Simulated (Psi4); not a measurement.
# SnCl4 (tin tetrachloride) at MP3/def2-SVP (core potential)

Aim: the vertical singlet–triplet gap of SnCl4 (tin tetrachloride) at MP3/def2-SVP (core potential), from 2 runs. 

Program for the calculation: Psi4 1.11.

2 further runs of the same task are left out: 1 that didn't finish, 1 set aside as unsound or not needed.

## 1. The structure to begin with

SnCl4 has 5 atoms, charge 0, and is taken as a singlet. As SMILES, `[Cl][Sn]([Cl])([Cl])[Cl]`. The coordinates come from a PBE0-D4/def2-TZVP relaxation.

Bond lengths: Cl1–Sn2 2.287 Å, Sn2–Cl3 2.287 Å, Sn2–Cl4 2.287 Å, Sn2–Cl5 2.287 Å. Angles: Cl1–Sn2–Cl3 109.5°, Cl1–Sn2–Cl4 109.5°, Cl1–Sn2–Cl5 109.5°, Cl3–Sn2–Cl4 109.5°, Cl3–Sn2–Cl5 109.5°, Cl4–Sn2–Cl5 109.5°.

## 2. A single-point energy at MP3/def2-SVP (core potential)

cl4sn.xyz reads:

```xyz
5
Cl4Sn
Cl    -1.096620    -0.161700     2.000940
Sn    -0.000010     0.000000    -0.000030
Cl     1.898840    -1.273760     0.066050
Cl    -1.361990    -0.748170    -1.678550
Cl     0.559780     2.183620    -0.388420
```

calc.py reads:

```python
import psi4

psi4.set_memory('2200 MB')
psi4.set_num_threads(1)
psi4.core.set_output_file('output.dat', False)

with open('cl4sn.xyz') as f:
    atoms = ''.join(f.readlines()[2:])
mol = psi4.geometry('0 1\n' + atoms + 'symmetry c1')

psi4.set_options({
    'basis': 'def2-SVP',
    'reference': 'rhf',
    'puream': True,
    'e_convergence': 1e-09,
    'd_convergence': 1e-08,
    'scf_type': 'pk',
    'num_frozen_docc': 24,
    'mp_type': 'conv',
})

e_tot = psi4.energy("mp3")
print(f'mp3 energy: {e_tot:.10f} Eh')
for k, v in sorted(psi4.core.scalar_variables().items()):
    print(f'{k:45s} {v:18.10f}')
```

The run is started by

```sh
$ python calc.py
```

output.dat:

```text
[...]
    !!!  WARNING: ECP capability is in beta. Please check occupations closely.  !!!
[...]
  Running in c1 symmetry.
[...]
  Nuclear repulsion =  591.733398551291884
[...]
  Multiplicity = 1
[...]
  Nalpha       = 45
  Nbeta        = 45
[...]
    Number of basis functions: 98
[...]
   @RHF iter   1: -2050.88761742287988   -1.61064e+00   3.10407e-03 DIIS/ADIIS
[...]
   @RHF iter  10: -2050.94866362596804   -1.50067e-11   9.76753e-09 DIIS
[...]
    Orbital Energies [Eh]
    ---------------------
    Doubly Occupied:
       1A   -104.821419     2A   -104.821359     3A   -104.821354
       4A   -104.821350     5A    -10.584060     6A    -10.584053
       7A    -10.584050     8A    -10.584046     9A     -8.058629
      10A     -8.058619    11A     -8.058614    12A     -8.058610
      13A     -8.055692    14A     -8.055691    15A     -8.055686
      16A     -8.055680    17A     -8.055678    18A     -8.055675
      19A     -8.055672    20A     -8.055671    21A     -5.990229
      22A     -4.180926    23A     -4.180925    24A     -4.180925
      25A     -1.454529    26A     -1.454527    27A     -1.454526
      28A     -1.445380    29A     -1.445380    30A     -1.133677
      31A     -1.096116    32A     -1.096107    33A     -1.096103
      34A     -0.688529    35A     -0.557747    36A     -0.557743
[...]
  @RHF Final Energy: -2050.94866362596804
   => Energetics <=
    Nuclear Repulsion Energy =            591.7333985512918844
    One-Electron Energy =               -4095.7915331991644052
    Two-Electron Energy =                1453.1094710219047101
    Total Energy =                      -2050.9486636259680381
[...]
 Multipole Moments:
 ------------------------------------------------------------------------------------
     Multipole            Electronic (a.u.)      Nuclear  (a.u.)        Total (a.u.)
 ------------------------------------------------------------------------------------
 L = 1.  Multiply by 2.5417464519 to convert [e a0] to [Debye]
 Dipole X            :         -0.0005226            0.0004616           -0.0000611
 Dipole Y            :          0.0000918           -0.0000923           -0.0000005
 Dipole Z            :         -0.0014738            0.0012924           -0.0001814
 Magnitude           :                                                    0.0001914
[...]
	SCS-MP2 Total Energy (a.u.)        : -2051.54639278766990
	SOS-MP2 Total Energy (a.u.)        : -2051.53371169627417
[...]
	SOS-PI-MP2 Total Energy (a.u.)     : -2051.57871539399002
[...]
	MP2 Total Energy (a.u.)            : -2051.57175497046182
[...]
	SCS-MP3 Total Energy (a.u.)        : -2051.55779092969397
[...]
	MP3 Total Energy (a.u.)            : -2051.61734753855808
[...]
```

Run time: 6.6 s. Hardware: 1 thread of Intel Xeon 6975P-C (Granite Rapids), shared host; peak memory 0.65 GiB.

## 3. The triplet, same level

cl4sn.py reads:

```python
import psi4

psi4.set_memory('2200 MB')
psi4.set_num_threads(1)
psi4.core.set_output_file('output.dat', False)

m = psi4.geometry("""
0 3
Cl    -2.07231146    -0.30556871     3.78122859
Sn    -0.00001890     0.00000000    -0.00005669
Cl     3.58828755    -2.40705755     0.12481641
Cl    -2.57378808    -1.41383639    -3.17199979
Cl     1.05783089     4.12644376    -0.73400742
units bohr
symmetry c1
""")

psi4.set_options({
    'basis': 'def2-SVP',
    'reference': 'uhf',
    'puream': True,
    'e_convergence': 1e-09,
    'd_convergence': 1e-08,
    'scf_type': 'pk',
    'num_frozen_docc': 24,
    'maxiter': 100,
    'mp_type': 'conv',
})

result, w = psi4.energy("mp3", return_wfn=True)
print(f'total energy {result:.8f} hartree = {result * 27.211386:.5f} eV')
for k, v in sorted(psi4.core.scalar_variables().items()):
    print(f'{k:45s} {v:18.10f}')
```

The run is started by

```sh
$ python cl4sn.py
```

output.dat (excerpt; [...] marks lines left out):

```text
[...]
    !!!  WARNING: ECP capability is in beta. Please check occupations closely.  !!!
[...]
  Running in c1 symmetry.
[...]
  Nuclear repulsion =  591.733399093361641
[...]
  Multiplicity = 3
[...]
  Nalpha       = 46
  Nbeta        = 44
[...]
    Number of basis functions: 98
[...]
   @UHF iter   1: -2050.65033522112071   -1.37465e+00   2.69654e-03 DIIS/ADIIS
[...]
   @UHF iter  37: -2050.71379376275445   -4.54747e-13   8.01804e-09 DIIS
[...]
   @S^2 Observed:                2.033798903E+00
[...]
  @UHF Final Energy: -2050.71379376275445
   => Energetics <=
    Nuclear Repulsion Energy =            591.7333990933616406
    One-Electron Energy =               -4096.8932051095844145
    Two-Electron Energy =                1454.4460122534683251
    Total Energy =                      -2050.7137937627544488
  UHF NO Occupations:
  HONO-2 :   44  A 1.9886715
  HONO-1 :   45  A 1.0000000
[...]
 Multipole Moments:
 ------------------------------------------------------------------------------------
     Multipole            Electronic (a.u.)      Nuclear  (a.u.)        Total (a.u.)
 ------------------------------------------------------------------------------------
 L = 1.  Multiply by 2.5417464519 to convert [e a0] to [Debye]
 Dipole X            :         -1.0608626            0.0004616           -1.0604010
 Dipole Y            :         -0.3923738           -0.0000923           -0.3924660
 Dipole Z            :          0.1371704            0.0012923            0.1384627
 Magnitude           :                                                    1.1391452
[...]
	SCS-MP2 Total Energy (a.u.)        : -2051.31320751449584
	SOS-MP2 Total Energy (a.u.)        : -2051.29923801038012
[...]
	SOS-PI-MP2 Total Energy (a.u.)     : -2051.34427218327437
[...]
	MP2 Total Energy (a.u.)            : -2051.34114652272820
[...]
	SCS-MP3 Total Energy (a.u.)        : -2051.32513413637162
[...]
	MP3 Total Energy (a.u.)            : -2051.38885301023083
[...]
```

It took 13 s on 1 thread of Intel Xeon 6975P-C (Granite Rapids), shared host; peak memory 0.66 GiB.

## 4. Outcome

Level: MP3/def2-SVP (core potential), 24 core orbitals frozen.

| quantity | value |
| --- | --- |
| singlet: total energy | -2051.61735 Eh |
| singlet: HOMO energy (Hartree–Fock orbitals) | -13.10 eV |
| singlet: LUMO energy (Hartree–Fock orbitals) | 0.82 eV |
| singlet: HOMO–LUMO gap (Hartree–Fock orbitals) | 13.91 eV |
| singlet: correlation energy (24 core orbitals frozen) | -668.7 mEh |
| triplet: total energy | -2051.38885 Eh |
| triplet: HOMO energy (Hartree–Fock orbitals) (highest over α and β) | -6.39 eV |
| triplet: LUMO energy (Hartree–Fock orbitals) (lowest over α and β) | -5.06 eV |
| triplet: correlation energy (24 core orbitals frozen) | -675.1 mEh |
| triplet: ⟨S²⟩ of the reference determinant | 2.034 |
| vertical energy of the triplet above the singlet | 6.218 eV |

In words: At this shape the triplet lies 6.22 eV (600 kJ/mol) above the singlet.
